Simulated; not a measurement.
**Zr2Al3: which structure is lowest**

Aim: relax 2 candidate structures of Zr2Al3 by the same steps and rank them by energy.

Computed with an electronic-structure code (DFT PBE, scalar-relativistic, plane waves, PAW, unless a step's input says otherwise).

### 1 The structure to begin with

The structure is trigonal, space group R-3m (No. 166). Conventional cell: a = 3.600 Å, b = 3.600 Å, c = 25.030 Å, α = 90.00°, β = 90.00°, γ = 120.00°. Around Zr (site symmetry 3m) lie 6 Al at 2.52 to 2.67 Å. Al (site symmetry -3m) is surrounded by 6 Zr at 2.67 Å. Around Al (site symmetry 3m) lie 3 Zr at 2.52 Å.

Coordinates:

```cif
data_structure
_symmetry_space_group_name_H-M 'R-3m:H'
_symmetry_Int_Tables_number 166
_cell_length_a 3.5997
_cell_length_b 3.5997
_cell_length_c 25.0297
_cell_angle_alpha 90.000
_cell_angle_beta 90.000
_cell_angle_gamma 120.000
_cell_volume 280.88
loop_
_atom_site_label
_atom_site_type_symbol
_atom_site_symmetry_multiplicity
_atom_site_Wyckoff_symbol
_atom_site_fract_x
_atom_site_fract_y
_atom_site_fract_z
_atom_site_occupancy
Zr1 Zr 6 c 0.33333 0.66667 0.06667 1
Al1 Al 3 a 0.00000 0.00000 0.00000 1
Al2 Al 6 c 0.00000 0.00000 0.20950 1
```

This is candidate A: tetradymite type (R-3m, No. 166).

### 2 A first look at the start (candidate A)

Contents of input.yaml:

```yaml
crystal:
  lattice:
    - [1.7998526821, 1.0391454305, 8.3432301668]
    - [-1.7998526821, 1.0391454305, 8.3432301668]
    - [0.0, -2.078290861, 8.3432301668]
  atoms:
    - { symbol: Zr, position: [0.4, 0.4, 0.4] }
    - { symbol: Zr, position: [0.6, 0.6, 0.6] }
    - { symbol: Al, position: [0.0, 0.0, 0.0] }
    - { symbol: Al, position: [0.2095, 0.2095, 0.2095] }
    - { symbol: Al, position: [0.7905, 0.7905, 0.7905] }
basis:
  ecutwfc: 420
kpoints:
  mp_grid: { grid: [6, 6, 6] }
hamiltonian:
  xc: pbe
scf:
  occupations: { method: gaussian, width: 0.1 }
  lower_state_search: "off"
output:
  forces: true
  stress: true
  eigenvalues: true
```

On the command line:

```bash
$ dft run input.yaml --threads 1 --pin off --max-ram 2560MiB --backend cpu --events-out ev --progress --plain --runs-dir out
```

The log of the run (excerpt; [...] marks lines left out):

```text
[...]
SCF converged after 6 iterations
Free energy (F): -9977.511830 eV
[...]
E sigma→0 (E₀):  -9977.505570 eV
Entropy (-TS):   -0.012520 eV (-2.504 meV/atom)
Fermi energy:    10.561959 eV
[...]
--- Forces (eV/Å), atoms counted from 1 ---
  atom   1  Zr     0.00000000     0.00000000    -1.90168432
  atom   2  Zr     0.00000000    -0.00000000     1.90168432
  atom   3  Al    -0.00000000     0.00000000    -0.00000000
  atom   4  Al     0.00000000     0.00000000    -4.05185849
  atom   5  Al     0.00000000    -0.00000000     4.05185849
[...]
--- Stress (GPa, compression-positive) ---
       19.916220       0.000000       0.000000
       -0.000000      19.916220      -0.000000
        0.000000      -0.000000      13.692431
  P = ⅓ Tr σ = 17.8416 GPa (178.416 kbar)
--- Band table (eV; the first three rows and the last of 32) ---
  k-point 0: bands = ["-37.4840", "-37.4780", "-15.8245", "-15.7264", "-15.5065", "-15.5065", "-15.4978", "-15.4978", "2.1721", "4.5658", "4.7658", "8.7130", "9.5388", "10.1219", "10.1219", "10.5501", "10.5501", "11.9351", "11.9351", "12.5422", "12.5422", "14.1132"]
[...]
```

Wall time 3.3 s (1 thread of Intel Xeon at 2.80GHz (Skylake/Cascade Lake), shared host); peak memory 0.41 GiB.

The probe gives pressure 17.8 GPa, largest force 4.05 eV/Å, gap on this mesh none (metal). With stress or forces this large, a rough relaxation on a coarse mesh goes ahead of the careful one.

### 3 Coarse relaxation (candidate A)

input.yaml, as its differences from that of step 2:

```diff
@@ -24 +24,6 @@
   eigenvalues: true
+relax:
+  adjacent_minimum: "off"
+  f_tol: 0.04
+  max_steps: 70
+  cell: { stress_tol: 0.4 }
```

On the command line:

```bash
$ dft run input.yaml --threads 1 --pin off --max-ram 2560MiB --backend cpu --events-out ev --progress --plain --runs-dir out
```

The log of the run:

```text
Warning: RAYON_NUM_THREADS=1 ignored (pool sized by the plan → 1); use --threads N
basis.fft_grid_basis auto: the FFT boxes are laid along the combinations [[1, 0, -1], [0, 1, -1], [0, 0, 1]] of the cell's own vectors, 3.600, 3.600 and 8.598 Å long. The dense box has 25×25×60 points. Along the cell's own vectors, as sized, it would have 60×60×60, 5.76 times as many. Of the 12 symmetry operations that the crystal satisfies within crystal.symmetry.tolerance (time reversal apart; of a slab, those that keep its plane) the dense box along the cell's own vectors carries 12, and the one as laid loses 8 of those. basis.fft_grid_basis: typed keeps the cell's own vectors: state it where this run's energies or levels are differenced outside the engine with another run's, or held beside a run that keeps those vectors.
Engine: dft, x86_64-unknown-linux-gnu
Pseudopotentials: kind: paw
Pseudopotential: Zr, paw, valence charge 12, recommended cutoff 420 eV (normal), Zr.paw
Pseudopotential: Al, paw, valence charge 3, recommended cutoff 420 eV (normal), Al.paw
Functional definition: PBE
  parameter kappa = 0.804
  parameter beta = 0.06672455060314922
  exchange = pbe_x(kappa = kappa, mu = beta*pi^2/3)
  correlation = pbe_c(beta = beta)
Crystal: 5 atoms, lattice volume = 93.626 Å³
Basis set: ecut = 420 eV, 1803 PW (Γ), FFT grids on a1−a3, a2−a3, a3, exchange–correlation on 50×50×120 points (8 copies of the dense FFT grid, shifted against one another)
Bands: 22, of which v1, the nominal top of the filled ones, is band 17 counted from 1 (16 counted from 0)
Symmetry: 12 space group operations
Space group: R-3m (ITA 166), of the structure as read, at distance tolerance 4.5e-5 Å
k-points: 32 of 216
Non-local potential: Zr, projectors of the file, l = 0: 3, l = 1: 2, l = 2: 2, l = 3: 2
Non-local potential: Al, projectors of the file, l = 0: 2, l = 1: 2, l = 2: 1
PAW form: soft (Blöchl's): semilocal exchange-correlation on the pseudo side does not see the compensation charge
PAW one-centre angular grid: Zr, 590 points (default); XC on 64 Gauss nodes
PAW one-centre angular grid: Al, 110 points (default); XC on 64 Gauss nodes
Initial density: superposition of atomic densities (neutral atoms: chi_scale 0, normalization atom), corrected by the library's trained network
Initial wavefunctions: pseudopotential atomic-orbital guess
Functional: x = pbe(κ = 0.804, μ = 0.2195149727645171), c = pbe(β = 0.06672455060314922)
SCF iter   1: F=—  HF=-9977.525559 eV  |F-HF|=—  |Δ(HF+E_count)|=         —  Δρ=4.91e-3  dr2=1.32e-1  ethr=1.77e-3  ⟨swp⟩=6.2  Hψ=3595  notcnv=0
preconditioner: auto → Kerker (q_TF=auto, 2.293 Å⁻¹)  [metal: Δε(μ)=0.033 eV  Ē_g=4.506 eV  σ=0.100 eV  W_gap=0.18  n_scr=24 (ndim 8)  ℏωp=15.8 eV  f_vac=0.000  D(μ)=2.46/eV (n_scr^D=16)]
SCF iter   2: F=—  HF=-9977.517482 eV  |F-HF|=—  |Δ(HF+E_count)|=   8.08e-3  Δρ=2.93e-3  dr2=5.14e-2  ethr=4.00e-4  ⟨swp⟩=1.0  Hψ=960  notcnv=0
SCF iter   3: F=—  HF=-9977.511951 eV  |F-HF|=—  |Δ(HF+E_count)|=   5.53e-3  Δρ=3.80e-4  dr2=3.30e-4  ethr=1.56e-4  ⟨swp⟩=2.0  Hψ=780  notcnv=0
SCF iter   4: F=—  HF=-9977.511870 eV  |F-HF|=—  |Δ(HF+E_count)|=   8.11e-5  Δρ=1.03e-4  dr2=1.29e-5  ethr=1.00e-6  ⟨swp⟩=2.0  Hψ=885  notcnv=0
SCF iter   5: F=—  HF=-9977.511830 eV  |F-HF|=—  |Δ(HF+E_count)|=   4.01e-5  Δρ=3.04e-5  dr2=1.19e-6  ethr=3.91e-8  ⟨swp⟩=2.3  Hψ=1108  notcnv=0
SCF iter   6: F=-9977.511830 eV  HF=-9977.511830 eV  |F-HF|=2.95e-8  |Δ(HF+E_count)|=   9.45e-8  Δρ=6.02e-6  dr2=5.41e-8  ethr=3.03e-10  ⟨swp⟩=6.9  Hψ=3287  notcnv=0
SCF 1 converged in 6 iterations: F = -9977.511830 eV  dr2 = 5.41e-8
relax step   1: F+E_penalty+E_count = -9977.51183004 eV  Δ(F+E_penalty+E_count) = +0.000e0 eV  max|allowed force component| = 4.052e0 eV/Å  Δτ_max = 0.0000 Å  P = +17.842 GPa  Ω = 93.626 Å³  (6 SCF iters, dr2 threshold 1.00e-7 eV, accepted)
Crystal: 5 atoms, lattice volume = 100.187 Å³
Basis set: ecut = 420 eV, 1955 PW (Γ), FFT grids on a1−a3, a2−a3, a3, exchange–correlation on 50×50×120 points (8 copies of the dense FFT grid, shifted against one another)
Initial density: handed on by an earlier stage of this run
Initial wavefunctions: those handed on with the density
SCF iter   1: F=—  HF=-9979.406435 eV  |F-HF|=—  |Δ(HF+E_count)|=         —  Δρ=1.56e-2  dr2=1.07e0  ethr=3.10e-3  ⟨swp⟩=6.1  Hψ=3220  notcnv=0
preconditioner: auto → Kerker (q_TF=auto, 2.267 Å⁻¹)  [metal: Δε(μ)=0.035 eV  Ē_g=4.446 eV  σ=0.100 eV  W_gap=0.19  n_scr=24 (ndim 8)  ℏωp=15.3 eV  f_vac=0.000  D(μ)=1.98/eV (n_scr^D=4)]
SCF iter   2: F=—  HF=-9979.266206 eV  |F-HF|=—  |Δ(HF+E_count)|=   1.40e-1  Δρ=8.71e-3  dr2=3.48e-1  ethr=3.10e-3  ⟨swp⟩=1.0  Hψ=961  notcnv=0
SCF iter   3: F=—  HF=-9979.200761 eV  |F-HF|=—  |Δ(HF+E_count)|=   6.54e-2  Δρ=1.14e-3  dr2=1.97e-3  ethr=1.05e-3  ⟨swp⟩=2.0  Hψ=1012  notcnv=0  defer=19
SCF iter   4: F=—  HF=-9979.200452 eV  |F-HF|=—  |Δ(HF+E_count)|=   3.09e-4  Δρ=2.60e-4  dr2=1.87e-4  ethr=5.96e-6  ⟨swp⟩=2.1  Hψ=1140  notcnv=0  defer=22
SCF iter   5: F=—  HF=-9979.200371 eV  |F-HF|=—  |Δ(HF+E_count)|=   8.12e-5  Δρ=7.05e-5  dr2=1.15e-5  ethr=5.66e-7  ⟨swp⟩=2.0  Hψ=880  notcnv=0  defer=24
SCF iter   6: F=-9979.200369 eV  HF=-9979.200369 eV  |F-HF|=1.51e-7  |Δ(HF+E_count)|=   2.29e-6  Δρ=1.23e-5  dr2=3.06e-7  ethr=1.52e-9  ⟨swp⟩=6.7  Hψ=3148  notcnv=0
SCF 2 converged in 6 iterations: F = -9979.200369 eV  dr2 = 3.06e-7
relax step   2: F+E_penalty+E_count = -9979.20036872 eV  Δ(F+E_penalty+E_count) = -1.689e0 eV  max|allowed force component| = 1.863e0 eV/Å  Δτ_max = 0.1946 Å  P = +5.949 GPa  Ω = 100.187 Å³  energy of the carried Pulay correction = -1.490e-3 eV  (6 SCF iters, dr2 threshold 5.00e-7 eV, accepted)
Crystal: 5 atoms, lattice volume = 101.180 Å³
Basis set: ecut = 420 eV, 1983 PW (Γ), FFT grids on a1−a3, a2−a3, a3, exchange–correlation on 50×50×120 points (8 copies of the dense FFT grid, shifted against one another)
SCF iter   1: F=—  HF=-9980.016472 eV  |F-HF|=—  |Δ(HF+E_count)|=         —  Δρ=1.59e-2  dr2=2.04e0  ethr=3.10e-3  ⟨swp⟩=6.5  Hψ=3262  notcnv=0
preconditioner: auto → Kerker (q_TF=auto, 2.264 Å⁻¹)  [metal: Δε(μ)=0.076 eV  Ē_g=4.501 eV  σ=0.100 eV  W_gap=0.38  n_scr=24 (ndim 8)  ℏωp=15.2 eV  f_vac=0.000  D(μ)=1.16/eV (n_scr^D=2)]
SCF iter   2: F=—  HF=-9979.856416 eV  |F-HF|=—  |Δ(HF+E_count)|=   1.60e-1  Δρ=8.80e-3  dr2=7.16e-1  ethr=3.10e-3  ⟨swp⟩=1.0  Hψ=960  notcnv=0
SCF iter   3: F=—  HF=-9979.776861 eV  |F-HF|=—  |Δ(HF+E_count)|=   7.96e-2  Δρ=1.34e-3  dr2=4.88e-3  ethr=2.17e-3  ⟨swp⟩=2.0  Hψ=907  notcnv=0  defer=4
SCF iter   4: F=—  HF=-9979.775798 eV  |F-HF|=—  |Δ(HF+E_count)|=   1.06e-3  Δρ=3.21e-4  dr2=4.84e-4  ethr=1.48e-5  ⟨swp⟩=2.0  Hψ=1009  notcnv=0  defer=30
SCF iter   5: F=—  HF=-9979.775736 eV  |F-HF|=—  |Δ(HF+E_count)|=   6.19e-5  Δρ=9.96e-5  dr2=5.05e-5  ethr=1.47e-6  ⟨swp⟩=2.0  Hψ=861  notcnv=0  defer=30
SCF iter   6: F=—  HF=-9979.775731 eV  |F-HF|=—  |Δ(HF+E_count)|=   4.58e-6  Δρ=2.04e-5  dr2=8.96e-7  ethr=1.53e-7  ⟨swp⟩=1.8  Hψ=750  notcnv=0  defer=30
SCF iter   7: F=-9979.775731 eV  HF=-9979.775731 eV  |F-HF|=1.70e-8  |Δ(HF+E_count)|=   1.31e-7  Δρ=4.12e-6  dr2=3.03e-8  ethr=1.52e-9  ⟨swp⟩=8.3  Hψ=2853  notcnv=0
SCF 3 converged in 7 iterations: F = -9979.775731 eV  dr2 = 3.03e-8
relax step   3: F+E_penalty+E_count = -9979.77573123 eV  Δ(F+E_penalty+E_count) = -5.754e-1 eV  max|allowed force component| = 5.043e-1 eV/Å  Δτ_max = 0.1947 Å  P = +3.297 GPa  Ω = 101.180 Å³  energy of the carried Pulay correction = -1.706e-3 eV  (7 SCF iters, dr2 threshold 5.00e-7 eV, accepted)
[... from here on, the SCF cycles and remarks between the steps are left out ...]
relax step   4: F+E_penalty+E_count = -9980.24467625 eV  Δ(F+E_penalty+E_count) = -4.689e-1 eV  max|allowed force component| = 4.817e-1 eV/Å  Δτ_max = 0.1164 Å  P = -0.117 GPa  Ω = 104.103 Å³  energy of the carried Pulay correction = -2.332e-3 eV  (6 SCF iters, dr2 threshold 5.00e-7 eV, accepted)
relax step   5: F+E_penalty+E_count = -9980.59756237 eV  Δ(F+E_penalty+E_count) = -3.529e-1 eV  max|allowed force component| = 3.322e-1 eV/Å  Δτ_max = 0.0767 Å  P = -0.490 GPa  Ω = 103.390 Å³  energy of the carried Pulay correction = -2.181e-3 eV  (6 SCF iters, dr2 threshold 5.00e-7 eV, accepted)
relax step   6: F+E_penalty+E_count = -9980.89563428 eV  Δ(F+E_penalty+E_count) = -2.981e-1 eV  max|allowed force component| = 4.455e-1 eV/Å  Δτ_max = 0.0716 Å  P = +0.108 GPa  Ω = 101.431 Å³  energy of the carried Pulay correction = -1.761e-3 eV  (6 SCF iters, dr2 threshold 5.00e-7 eV, accepted)
relax step   7: F+E_penalty+E_count = -9981.16601055 eV  Δ(F+E_penalty+E_count) = -2.704e-1 eV  max|allowed force component| = 5.537e-1 eV/Å  Δτ_max = 0.0694 Å  P = +0.573 GPa  Ω = 99.554 Å³  energy of the carried Pulay correction = -1.350e-3 eV  (5 SCF iters, dr2 threshold 5.00e-7 eV, accepted)
relax step   8: F+E_penalty+E_count = -9981.40680012 eV  Δ(F+E_penalty+E_count) = -2.408e-1 eV  max|allowed force component| = 4.341e-1 eV/Å  Δτ_max = 0.1231 Å  P = +1.539 GPa  Ω = 97.163 Å³  energy of the carried Pulay correction = -8.157e-4 eV  (5 SCF iters, dr2 threshold 5.00e-7 eV, accepted)
relax step   9: F+E_penalty+E_count = -9981.57198223 eV  Δ(F+E_penalty+E_count) = -1.652e-1 eV  max|allowed force component| = 1.534e-1 eV/Å  Δτ_max = 0.2000 Å  P = -1.205 GPa  Ω = 98.669 Å³  energy of the carried Pulay correction = -1.154e-3 eV  (6 SCF iters, dr2 threshold 5.00e-7 eV, accepted)
relax step  10: F+E_penalty+E_count = -9981.61427695 eV  Δ(F+E_penalty+E_count) = -4.229e-2 eV  max|allowed force component| = 1.194e-1 eV/Å  Δτ_max = 0.1099 Å  P = +0.941 GPa  Ω = 95.983 Å³  energy of the carried Pulay correction = -5.470e-4 eV  (5 SCF iters, dr2 threshold 5.00e-7 eV, accepted)
relax step  11: F+E_penalty+E_count = -9981.61789721 eV  Δ(F+E_penalty+E_count) = -3.620e-3 eV  max|allowed force component| = 2.139e-1 eV/Å  Δτ_max = 0.0322 Å  P = +0.940 GPa  Ω = 95.478 Å³  energy of the carried Pulay correction = -4.309e-4 eV  (5 SCF iters, dr2 threshold 5.00e-7 eV, accepted)
relax step  12: F+E_penalty+E_count = -9981.63342215 eV  Δ(F+E_penalty+E_count) = -1.552e-2 eV  max|allowed force component| = 8.711e-2 eV/Å  Δτ_max = 0.0837 Å  P = -0.439 GPa  Ω = 96.475 Å³  energy of the carried Pulay correction = -6.595e-4 eV  (5 SCF iters, dr2 threshold 5.00e-7 eV, accepted)
relax step  13: F+E_penalty+E_count = -9981.63637893 eV  Δ(F+E_penalty+E_count) = -2.957e-3 eV  max|allowed force component| = 4.743e-2 eV/Å  Δτ_max = 0.0362 Å  P = -0.163 GPa  Ω = 95.998 Å³  energy of the carried Pulay correction = -5.504e-4 eV  (5 SCF iters, dr2 threshold 5.00e-7 eV, accepted)
relax step  14: F+E_penalty+E_count = -9981.63694029 eV  Δ(F+E_penalty+E_count) = -5.614e-4 eV  max|allowed force component| = 9.095e-3 eV/Å  Δτ_max = 0.0119 Å  P = +0.077 GPa  Ω = 95.689 Å³  energy of the carried Pulay correction = -4.795e-4 eV  (5 SCF iters, dr2 threshold 1.41e-7 eV, accepted)
relax step  15: F+E_penalty+E_count = -9981.74313700 eV  Δ(F+E_penalty+E_count) = -1.062e-1 eV  max|allowed force component| = 6.177e-3 eV/Å  Δτ_max = 0.0000 Å  P = +0.992 GPa  Ω = 95.689 Å³  stress off target by 1.47e0 GPa  SCF on the basis re-selected at this cell (its energy is not comparable with the rows above)  (5 SCF iters)
relax step  16: F+E_penalty+E_count = -9981.75285533 eV  Δ(F+E_penalty+E_count) = -9.718e-3 eV  max|allowed force component| = 2.250e-2 eV/Å  Δτ_max = 0.0443 Å  P = +0.166 GPa  Ω = 96.022 Å³  energy of the carried Pulay correction = -5.994e-5 eV  (5 SCF iters, dr2 threshold 5.00e-7 eV, accepted)
iter 1 solved again at ethr=4.86e-8 eV; its pass at ethr=3.10e-3 eV (dr2=1.61e-5 eV) is discarded
SCF iter   1: F=—  HF=-9981.753052 eV  |F-HF|=—  |Δ(HF+E_count)|=         —  Δρ=2.06e-5  dr2=5.50e-8  ethr=4.86e-8  ⟨swp⟩=3.1  Hψ=5734  notcnv=0
preconditioner: auto → Kerker (q_TF=auto, 2.283 Å⁻¹)  [metal: Δε(μ)=0.049 eV  Ē_g=4.653 eV  σ=0.100 eV  W_gap=0.26  n_scr=22 (ndim 8)  ℏωp=15.6 eV  f_vac=0.000  D(μ)=3.08/eV (n_scr^D=22)]
SCF iter   2: F=—  HF=-9981.752990 eV  |F-HF|=—  |Δ(HF+E_count)|=   6.17e-5  Δρ=1.07e-5  dr2=1.70e-8  ethr=1.67e-10  ⟨swp⟩=2.0  Hψ=995  notcnv=0
SCF iter   3: F=-9981.752990 eV  HF=-9981.752990 eV  |F-HF|=1.24e-10  |Δ(HF+E_count)|=   1.00e-7  Δρ=9.11e-7  dr2=7.14e-10  ethr=9.70e-12  ⟨swp⟩=3.5  Hψ=2864  notcnv=0
SCF 17 converged in 3 iterations: F = -9981.752990 eV  dr2 = 7.14e-10
relax step  17: F+E_penalty+E_count = -9981.75298999 eV  Δ(F+E_penalty+E_count) = -1.347e-4 eV  max|allowed force component| = 2.257e-2 eV/Å  Δτ_max = 0.0000 Å  P = +0.166 GPa  Ω = 96.022 Å³  stress off target by 2.83e-1 GPa  SCF on the basis re-selected at this cell (its energy is not comparable with the rows above)  (3 SCF iters)
basis re-selected at this cell: Δ(F+E_penalty+E_count) = -1.347e-4 eV, ΔP = +0.000 GPa vs the last step (what re-selecting the basis moved, of the pressure what is left beyond the Pulay correction that the steps carried, after the strain that the cell walked since its last selection, with what the two solves' SCF thresholds leave and, on support functions, any second-order correction that the steps lacked; it is no measure of the basis error at this ecutwfc). This SCF's stress stands 2.83e-1 GPa from its target on what of the cell is left free (relax.cell.stress_tol is 4.00e-1 GPa) and its largest allowed force component is 2.26e-2 eV/Å (relax.f_tol is 4.00e-2 eV/Å): within both
SCF converged after 3 iterations
Free energy (F): -9981.752990 eV
Harris-Foulkes:  -9981.752990 eV  (|F-HF|=1.24e-10)
Internal energy: -9981.737596 eV  (E = F + TS)
E sigma→0 (E₀):  -9981.745293 eV
Entropy (-TS):   -0.015394 eV (-3.079 meV/atom)
Fermi energy:    10.698270 eV
--- Per-component energies (eV) ---
  E_band       = -220.319568
  E_kinetic    = 733.961258
  E_local      = -1624.526879  (includes V_loc(G=0)·N_el)
  E_nonlocal   = 192.077070
  E_hartree    = 559.666666
  E_xc         = -442.533614
  E_vxc        = -468.718079  (∫ρ·V_xc dr)
  E_paw        = -7310.925187  (= ΣΔE_a)
  E_vpaw       = -172.446899  (= ΣTr[D̂ρ^β])
  E_aug_tail   = 0.000043  (compensation charges beyond the density's cutoff)
  E_ewald      = -2089.456953
  E_smearing   = -0.015394  (= −TS)
  E_closure    = 0.000000  (closes the sum)
  Σ components = -9981.752990   (vs F -9981.752990, Δ=0.00e0)
--- Forces (eV/Å), atoms counted from 1 ---
  atom   1  Zr     0.00000000    -0.00000000     0.02256628
  atom   2  Zr    -0.00000000     0.00000000    -0.02256628
  atom   3  Al     0.00000000     0.00000000    -0.00000000
  atom   4  Al     0.00000000    -0.00000000     0.00621427
  atom   5  Al    -0.00000000    -0.00000000    -0.00621427
  max |Σ_I F_I| component: 5.20e-18 eV/Å
--- Stress (GPa, compression-positive) ---
        0.282617       0.000000       0.000000
        0.000000       0.282617      -0.000000
        0.000000       0.000000      -0.066668
  P = ⅓ Tr σ = 0.1662 GPa (1.662 kbar)
--- Band table (eV; the first three rows and the last of 32) ---
  k-point 0: bands = ["-38.2355", "-38.1870", "-16.3911", "-16.3239", "-16.3239", "-16.2715", "-16.2715", "-16.0137", "1.6149", "6.3660", "6.6844", "8.6395", "8.6395", "8.8340", "8.8340", "10.4324", "10.4324", "11.0734", "11.5058", "11.5256", "11.5256", "13.6332"]
  k-point 1: bands = ["-38.2332", "-38.1888", "-16.3899", "-16.3395", "-16.3304", "-16.2688", "-16.2641", "-16.0202", "1.9301", "6.1875", "6.9714", "7.6073", "8.3799", "8.7837", "9.2289", "9.7221", "10.6240", "11.2326", "11.5946", "11.9302", "12.8899", "14.0286"]
  k-point 2: bands = ["-38.2279", "-38.1931", "-16.3905", "-16.3695", "-16.3416", "-16.2650", "-16.2447", "-16.0360", "2.8023", "5.8213", "5.9422", "7.7454", "8.1964", "8.7483", "9.6410", "9.6734", "10.6477", "11.0761", "11.8322", "12.0361", "12.9967", "14.1893"]
  k-point 31: bands = ["-38.2162", "-38.2064", "-16.3504", "-16.3504", "-16.2445", "-16.2445", "-16.2427", "-16.1678", "2.3574", "3.7823", "7.9677", "7.9677", "8.9666", "9.4462", "9.4462", "10.8928", "10.8928", "11.1841", "11.9659", "11.9825", "11.9825", "13.5167"]
--- Relaxed structure (15 steps of the walk, 15 accepted, 2 SCFs on fresh bases) ---
  F+E_penalty+E_count = -9981.75298999 eV   max|allowed force component| = 2.257e-2 eV/Å   (the final SCF, on the basis selected at the relaxed cell)
  cell:  # Å, volume = 96.0224 Å³
    - [2.23824521394462, 1.2922514767833178, 5.533073803169237]
    - [-2.23824521394462, 1.2922514767833178, 5.533073803169237]
    - [6.635114197928582e-34, -2.5845029535666355, 5.533073803169237]
  atoms:
    - { symbol: Zr, position: [0.40188019074255843, 0.40188019074255843, 0.40188019074255843] }
    - { symbol: Zr, position: [0.5981198092574415, 0.5981198092574415, 0.5981198092574415] }
    - { symbol: Al, position: [-3.6039447131538474e-19, -3.6039447131538503e-19, -3.603944713153852e-19] }
    - { symbol: Al, position: [0.17075012179210602, 0.17075012179210602, 0.17075012179210602] }
    - { symbol: Al, position: [0.8292498782078936, 0.8292498782078936, 0.8292498782078936] }
```

Run time: 54 s. Hardware: 1 thread of Intel Xeon at 2.80GHz (Skylake/Cascade Lake), shared host; peak memory 0.44 GiB.

Step by step:

```csv
step,energy from step 1 (eV/cell),largest force component (eV/Å),pressure (GPa),volume (Å³)
1,0.0000,4.0519,17.84,93.63
2,-1.6885,1.8632,5.95,100.19
3,-2.2639,0.5043,3.30,101.18
4,-2.7328,0.4817,-0.12,104.10
5,-3.0857,0.3322,-0.49,103.39
6,-3.3838,0.4455,0.11,101.43
7,-3.6542,0.5537,0.57,99.55
8,-3.8950,0.4341,1.54,97.16
9,-4.0602,0.1534,-1.20,98.67
10,-4.1024,0.1194,0.94,95.98
11,-4.1061,0.2139,0.94,95.48
12,-4.1216,0.0871,-0.44,96.48
13,-4.1245,0.0474,-0.16,96.00
14,-4.1251,0.0091,0.08,95.69
15,-4.2313,0.0062,0.99,95.69
16,-4.2410,0.0225,0.17,96.02
17,-4.2412,0.0226,0.17,96.02
```

Step 1 is the start. Steps 15, 17 each repeat the geometry before them on a plane-wave basis chosen anew, so the energy can jump there without any move.

Lengths and angles in the start's conventional setting:

|  | before | after | change |
| --- | --- | --- | --- |
| a (Å) | 3.600 | 4.476 | +24.4 % |
| b (Å) | 3.600 | 4.476 | +24.4 % |
| c (Å) | 25.030 | 16.599 | -33.7 % |
| volume (Å³/atom) | 18.73 | 19.20 | +2.6 % |
| shortest distance (Å) | 2.523 | 2.588 | +2.6 % |
| space group (0.01 Å) | R-3m | R-3m | same |

The run keeps the 12 symmetry operations of the start, so it could not have lowered the symmetry.

(Part 1 of 4 ends here.)
